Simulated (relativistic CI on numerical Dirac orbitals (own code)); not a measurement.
**Cn⁺: one ion under different settings**

Aim: see what numerical and physical settings do to the SCF, the total energy and the lowest levels of Cn⁺.

Method: Dirac-Coulomb-Breit CI, KLI orbitals optimised for each configuration, model QED (radiative potential, 1s self-energy scaled to tabulated hydrogen-like ionisation energies), numerical settings as typed. Code: relativistic CI on numerical Dirac orbitals (own code) version 3.

### Step 1. The atom as given

```
ion            : Cn⁺ (Cn II)
nuclear charge : 112
electrons      : 111
isotope        : A = 285
```

### Step 2. Usual settings

Input settings:

```ini
atom Cn  Z=112  charge=1  electrons=111
nucleus A=285  rms_radius_fm=6.0716
hamiltonian dirac-coulomb  breit=on  qed=on  c_scale=1
orbitals kli  potential=per-configuration
slater_scale 1
correlation none
mixing on
grid step=0.0125 r_max=161.8
scf mixing=0.4 start=green max_iterations=150 tolerance=2e-08 node_fill=0.05
configurations
  [Rn] 5f14 6d10 7s
  [Rn] 5f14 6d9 7s2
  [Rn] 5f14 6d10 7p
  [Rn] 5f14 6d8 7s2 7p
  [Rn] 5f14 6d8 7s 7p2
end
```

The run is started by

```console
python run_levels.py task.json out
```

One command runs all members of the session, one after another, from task.json.

The program writes no log. Results of the run, from its result record (rounded, main fields):

```text
{
  "status": "converged",
  "levels [i, E_cm, J2, conf, term, w_term, w_jj]": [
    [0, 0, 5, "6d9 7s2", "2D", 0.981, 0.981],
    [1, 9829.6753, 1, "6d10 7s", "2S", 0.9856, 0.9856],
    [2, 23257.018, 3, "6d9 7s2", "2D", 0.9817, 0.9817],
    [3, 41464.923, 7, "6d8 7s2 7p", "4D*", 0.5547, 0.9606],
    [4, 45425.681, 9, "6d8 7s2 7p", "2G*", 0.3988, 0.9621],
    [5, 50422.695, 3, "6d8 7s2 7p", "2D*", 0.3391, 0.9809],
    [6, 52188.075, 5, "6d8 7s2 7p", "2F*", 0.3911, 0.9675],
    [7, 58611.351, 1, "6d8 7s2 7p", "2P*", 0.3925, 0.6167],
    [8, 65739.934, 7, "6d8 7s2 7p", "4G*", 0.5838, 0.9794],
    [9, 65754.548, 5, "6d8 7s2 7p", "4D*", 0.3726, 0.9374],
    [10, 71964.238, 3, "6d8 7s2 7p", "4D*", 0.4097, 0.9489],
    [11, 74350.104, 1, "6d8 7s2 7p", "4P*", 0.6325, 0.9649],
    [12, 77319.127, 5, "6d8 7s2 7p", "4D*", 0.256, 0.7864],
    [13, 77732.405, 1, "6d10 7p", "2P*", 0.5845, 0.5845],
    "... 16 more rows left out ..."
  ],
  "total_energy [Ha]": -47191.086013,
  "n_levels_all": 261,
  "overlap": 3.16626e-11,
  "scf_iterations": [13, 13, 13, 12, 12],
  "orbital_energies [Ha]": {"1s": -7024.19, "2s": -1426.58, "2p1/2": -1390.98, "2p3/2": -993.649, "3s": -382.219, "3p1/2": -364.469, "3p3/2": -268.518, "3d3/2": -240.409, "3d5/2": -224.011, "4s": -109.349, "4p1/2": -100.605, "4p3/2": -73.2582, "4d3/2": -59.6171, "4d5/2": -55.1921, "4f5/2": -37.323, "4f7/2": -36.0236, "5s": -28.4282, "5p1/2": -24.5198, "5p3/2": -16.7763, "5d3/2": -11.0697, "5d5/2": -9.97517, "5f5/2": -3.26696, "5f7/2": -3.03876, "6s": -5.4487, "6p1/2": -4.04848, "6p3/2": -2.45336, "6d3/2": -0.892481, "6d5/2": -0.77225, "7s": -0.830475},
  "configurations [conf, odd, states, E_av_Ha, breit_Ha, qed_Ha]": [
    ["6d10 7s", 0, 2, -47327.66947, 79.7, 56.94],
    ["6d9 7s2", 0, 10, -47327.67351, 79.7, 56.94],
    ["6d10 7p", 1, 6, -47327.30592, 79.7, 56.94],
    ["6d8 7s2 7p", 1, 270, -47327.29859, 79.7, 56.94],
    ["6d8 7s 7p2", 0, 1350, -47326.89828, 79.7, 56.94]
  ],
  "scf_steps of the first configuration [iteration, E_Ha, residual, outer_eigenvalue_Ha]": [
    [1, -47276.03989, 3.12, -1.487],
    [2, -47321.24645, 1.42, -0.87],
    [3, -47326.48056, 0.591, -0.8062],
    [4, -47327.63466, 0.11, -0.8414],
    [5, -47327.65968, 0.0293, -0.83],
    [6, -47327.66817, 0.00351, -0.8287],
    [7, -47327.66949, 0.000725, -0.8307],
    [8, -47327.66947, 0.000217, -0.8306],
    [9, -47327.66948, 4.6e-05, -0.8305],
    [10, -47327.66947, 2.89e-06, -0.8305],
    [11, -47327.66947, 3.6e-07, -0.8305],
    [12, -47327.66947, 6.54e-08, -0.8305],
    [13, -47327.66947, 4.11e-09, -0.8305]
  ]
}
```

Wall time 1.4 s (1 thread, shared host).

### Step 3. Start potential bare, node fill 0

The settings differ from step 2 so:

```diff
@@ -8,3 +8,3 @@
 grid step=0.0125 r_max=161.8
-scf mixing=0.4 start=green max_iterations=150 tolerance=2e-08 node_fill=0.05
+scf mixing=0.4 start=bare max_iterations=150 tolerance=2e-08 node_fill=0
 configurations
```

Result record:

```text
{
  "status": "converged",
  "levels [i, E_cm, J2, conf, term, w_term]": [
    [0, 0, 5, "6d9 7s2", "2D", 0.981],
    [1, 9754.975, 1, "6d10 7s", "2S", 0.9856],
    [2, 22914.847, 3, "6d9 7s2", "2D", 0.9817],
    [3, 41827.286, 7, "6d8 7s2 7p", "4D*", 0.5562],
    [4, 45799.226, 9, "6d8 7s2 7p", "2G*", 0.3986],
    [5, 50815.186, 3, "6d8 7s2 7p", "2D*", 0.3399],
    [6, 52576.311, 5, "6d8 7s2 7p", "2F*", 0.3908],
    [7, 58966.82, 1, "6d8 7s2 7p", "2P*", 0.3908],
    "... 22 more rows left out ..."
  ],
  "total_energy [Ha]": -47191.05436,
  "n_levels_all": 261,
  "overlap": 3.23357e-11,
  "scf_iterations": [29, 32, 25, 27, 29],
  "orbital_energies [Ha]": {"1s": -7025.09, "2s": -1427.14, "2p1/2": -1391.59, "2p3/2": -994.161, "3s": -382.493, "3p1/2": -364.763, "3p3/2": -268.769, "3d3/2": -240.684, "3d5/2": -224.271, "4s": -109.478, "4p1/2": -100.742, "4p3/2": -73.3748, "4d3/2": -59.7385, "4d5/2": -55.3072, "4f5/2": -37.4391, "4f7/2": -36.1366, "5s": -28.4746, "5p1/2": -24.5675, "5p3/2": -16.8074, "5d3/2": -11.1003, "5d5/2": -10.0032, "5f5/2": -3.29024, "5f7/2": -3.0611, "6s": -5.46692, "6p1/2": -4.0656, "6p3/2": -2.46441, "6d3/2": -0.900429, "6d5/2": -0.779335, "7s": -0.835703},
  "configurations [conf, odd, states, E_av_Ha, breit_Ha, qed_Ha]": [
    ["6d10 7s", 0, 2, -47327.67323, 79.73, 56.94],
    ["6d9 7s2", 0, 10, -47327.67754, 79.73, 56.95],
    ["6d10 7p", 1, 6, -47327.30948, 79.73, 56.94],
    ["6d8 7s2 7p", 1, 270, -47327.30268, 79.73, 56.95],
    ["6d8 7s 7p2", 0, 1350, -47326.90218, 79.73, 56.95]
  ],
  "scf_steps of the first configuration [iteration, E_Ha, residual, outer_eigenvalue_Ha]": [
    [1, -41778.92481, 25.5, -143.1],
    [2, -45657.81278, 16.1, -64.73],
    [3, -45169.07958, 22.6, -1.654],
    [4, -46358.57277, 20.9, -2.081],
    [5, -46879.69214, 14.9, -0.3648],
    [6, -47300.71188, 2.87, -1.149],
    [7, -47066.39585, 7.58, -0.5441],
    [8, -47204.80872, 8.24, -0.599],
    [9, -47314.36726, 1.84, -0.8989],
    [10, -47314.42998, 1.83, -0.8739],
    ["...", "...", "...", "..."],
    [20, -47327.67334, 0.00673, -0.8415],
    [21, -47327.67326, 0.00129, -0.8366],
    [22, -47327.67322, 9.15e-05, -0.8356],
    [23, -47327.67323, 5.59e-05, -0.8357],
    [24, -47327.67323, 1.37e-05, -0.8357],
    [25, -47327.67323, 2.66e-06, -0.8357],
    [26, -47327.67323, 8.6e-07, -0.8357],
    [27, -47327.67323, 1.67e-07, -0.8357],
    [28, -47327.67323, 3.21e-08, -0.8357],
    [29, -47327.67323, 9.55e-09, -0.8357]
  ]
}
```

It took 2.7 s on 1 thread, shared host.

### Step 4. Nuclear radius 5.4644, grid step 0.02

Input settings:

```ini
atom Cn  Z=112  charge=1  electrons=111
nucleus A=285  rms_radius_fm=5.4644
hamiltonian dirac-coulomb  breit=on  qed=on  c_scale=1
orbitals kli  potential=per-configuration
slater_scale 1
correlation none
mixing on
grid step=0.02 r_max=161.8
scf mixing=0.4 start=green max_iterations=150 tolerance=2e-08 node_fill=0.05
configurations
  [Rn] 5f14 6d10 7s
  [Rn] 5f14 6d9 7s2
  [Rn] 5f14 6d10 7p
  [Rn] 5f14 6d8 7s2 7p
  [Rn] 5f14 6d8 7s 7p2
end
```

Result record:

```text
{
  "status": "converged",
  "levels [i, E_cm, J2, conf, term, w_term]": [
    [0, 0, 5, "6d9 7s2", "2D", 0.9811],
    [1, 10092.969, 1, "6d10 7s", "2S", 0.9855],
    [2, 23241.697, 3, "6d9 7s2", "2D", 0.9818],
    [3, 41378.234, 7, "6d8 7s2 7p", "4D*", 0.5546],
    [4, 45340.332, 9, "6d8 7s2 7p", "2G*", 0.3988],
    [5, 50335.566, 3, "6d8 7s2 7p", "2D*", 0.3391],
    [6, 52102.369, 5, "6d8 7s2 7p", "2F*", 0.3911],
    [7, 58700.113, 1, "6d8 7s2 7p", "2P*", 0.3982],
    "... 22 more rows left out ..."
  ],
  "total_energy [Ha]": -47209.35805,
  "n_levels_all": 261,
  "overlap": 8.35581e-10,
  "scf_iterations": [13, 13, 13, 12, 12],
  "orbital_energies [Ha]": {"1s": -7030.82, "2s": -1427.99, "2p1/2": -1391.22, "2p3/2": -993.608, "3s": -382.565, "3p1/2": -364.535, "3p3/2": -268.504, "3d3/2": -240.396, "3d5/2": -224.0, "4s": -109.449, "4p1/2": -100.623, "4p3/2": -73.2535, "4d3/2": -59.6128, "4d5/2": -55.1882, "4f5/2": -37.3197, "4f7/2": -36.0204, "5s": -28.4578, "5p1/2": -24.5249, "5p3/2": -16.7748, "5d3/2": -11.0684, "5d5/2": -9.97405, "5f5/2": -3.26621, "5f7/2": -3.03804, "6s": -5.45585, "6p1/2": -4.04951, "6p3/2": -2.45297, "6d3/2": -0.892247, "6d5/2": -0.772045, "7s": -0.83135},
  "configurations [conf, odd, states, E_av_Ha, breit_Ha, qed_Ha]": [
    ["6d10 7s", 0, 2, -47346.28761, 79.79, 57.19],
    ["6d9 7s2", 0, 10, -47346.29295, 79.79, 57.2],
    ["6d10 7p", 1, 6, -47345.92295, 79.79, 57.19],
    ["6d8 7s2 7p", 1, 270, -47345.91831, 79.8, 57.2],
    ["6d8 7s 7p2", 0, 1350, -47345.51685, 79.8, 57.2]
  ],
  "scf_steps of the first configuration [iteration, E_Ha, residual, outer_eigenvalue_Ha]": [
    [1, -47294.58721, 3.13, -1.489],
    [2, -47339.85158, 1.43, -0.8711],
    [3, -47345.09593, 0.592, -0.8072],
    [4, -47346.25076, 0.114, -0.842],
    [5, -47346.27774, 0.0293, -0.8308],
    [6, -47346.28629, 0.00351, -0.8296],
    [7, -47346.28762, 0.000733, -0.8315],
    [8, -47346.28761, 0.000276, -0.8315],
    [9, -47346.28762, 4.81e-05, -0.8314],
    [10, -47346.28761, 3.38e-06, -0.8314],
    [11, -47346.28761, 3.42e-07, -0.8314],
    [12, -47346.28761, 7.26e-08, -0.8314],
    [13, -47346.28761, 3.81e-09, -0.8314]
  ]
}
```

Wall time 0.95 s (1 thread, shared host).

The changed nuclear radius is not that of the isotope named.

(Part 1 of 2 ends here.)
